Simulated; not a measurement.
# BeTeO3: what a guessed cell relaxes into

The task: take a trial cell of BeTeO3 to zero force and stress.

Computed with an electronic-structure code (DFT PBE, scalar-relativistic, plane waves, PAW, unless a step's input says otherwise).

## 1. Starting point

The structure is hexagonal, space group P6/mmm (No. 191). The conventional cell has a = 4.794 Å, b = 4.794 Å, c = 3.721 Å, α = 90.00°, β = 90.00°, γ = 120.00°. Around Be (site symmetry 6/mmm) lie 2 Te at 1.86 Å and 6 O at 2.40 Å. Around Te (site symmetry 6/mmm) lie 2 Be at 1.86 Å. O (site symmetry mmm) has 4 O at 2.40 Å and 2 Be at 2.40 Å as nearest neighbours.

Structure file:

```
CELL_PARAMETERS angstrom
4.79374 0.00000 0.00000
-2.39687 4.15150 0.00000
0.00000 0.00000 3.72056
ATOMIC_POSITIONS crystal
Be 0.00000 0.00000 0.00000
Te 0.00000 0.00000 0.50000
O 0.50000 0.00000 0.00000
O 0.00000 0.50000 0.00000
O 0.50000 0.50000 0.00000
```

Recipe of the guess: random cell by space group and Wyckoff sites (P6/mmm, No. 191). Lengths come from tabulated atomic sizes and are only a guess.

## 2. The guess as it stands, on a coarse mesh

input.yaml

```yaml
crystal:
  lattice:
    - [4.79374333, 0.0, 0.0]
    - [-2.39687166, 4.1515035, 0.0]
    - [0.0, 0.0, 3.72055931]
  atoms:
    - { symbol: Be, position: [0.0, 0.0, 0.0] }
    - { symbol: Te, position: [0.0, 0.0, 0.5] }
    - { symbol: O, position: [0.5, 0.0, 0.0] }
    - { symbol: O, position: [0.0, 0.5, 0.0] }
    - { symbol: O, position: [0.5, 0.5, 0.0] }
basis:
  ecutwfc: 420
kpoints:
  mp_grid: { grid: [6, 6, 6] }
hamiltonian:
  xc: pbe
scf:
  occupations: { method: gaussian, width: 0.1 }
  lower_state_search: "off"
output:
  forces: true
  stress: true
  eigenvalues: true
```

Run with:

```console
$ dft run input.yaml --threads 1 --pin off --max-ram 2560MiB --backend cpu --events-out ev --progress --plain --runs-dir out
```

Log, shortened:

```text
[...]
SCF converged after 6 iterations
Free energy (F): -8759.346857 eV
[...]
E sigma→0 (E₀):  -8759.340297 eV
Entropy (-TS):   -0.013121 eV (-2.624 meV/atom)
Fermi energy:    4.900324 eV
[...]
--- Forces (eV/Å), atoms counted from 1 ---
  atom   1  Be     0.00000000    -0.00000000     0.00000000
  atom   2  Te     0.00000000     0.00000000     0.00000000
  atom   3  O      0.00000000    -0.00000000     0.00000000
  atom   4  O      0.00000000    -0.00000000     0.00000000
  atom   5  O     -0.00000000     0.00000000     0.00000000
[...]
--- Stress (GPa, compression-positive) ---
      -18.674288      -0.000000       0.000000
        0.000000     -18.674288       0.000000
        0.000000       0.000000      63.752072
  P = ⅓ Tr σ = 8.8012 GPa (88.012 kbar)
--- Band table (eV; the first three rows and the last of 28) ---
  k-point 0: bands = ["-32.8267", "-32.8096", "-32.8096", "-32.6979", "-32.6979", "-12.7727", "-10.7977", "-10.7977", "-6.6985", "-0.1363", "-0.1363", "0.0676", "0.8125", "3.7067", "4.2279", "4.2279", "4.9674", "5.3456", "5.3456", "6.1464", "6.1464", "9.7827", "13.4192"]
[...]
```

Run time: 3 s. Hardware: 1 thread of Arm Neoverse V1, shared host; peak memory 0.34 GiB.

From the probe: pressure 8.8 GPa, largest force 0.00 eV/Å, gap on this mesh none (metal). A guess like this is first relaxed loosely on the coarse mesh.

[end of part 1 of 3]
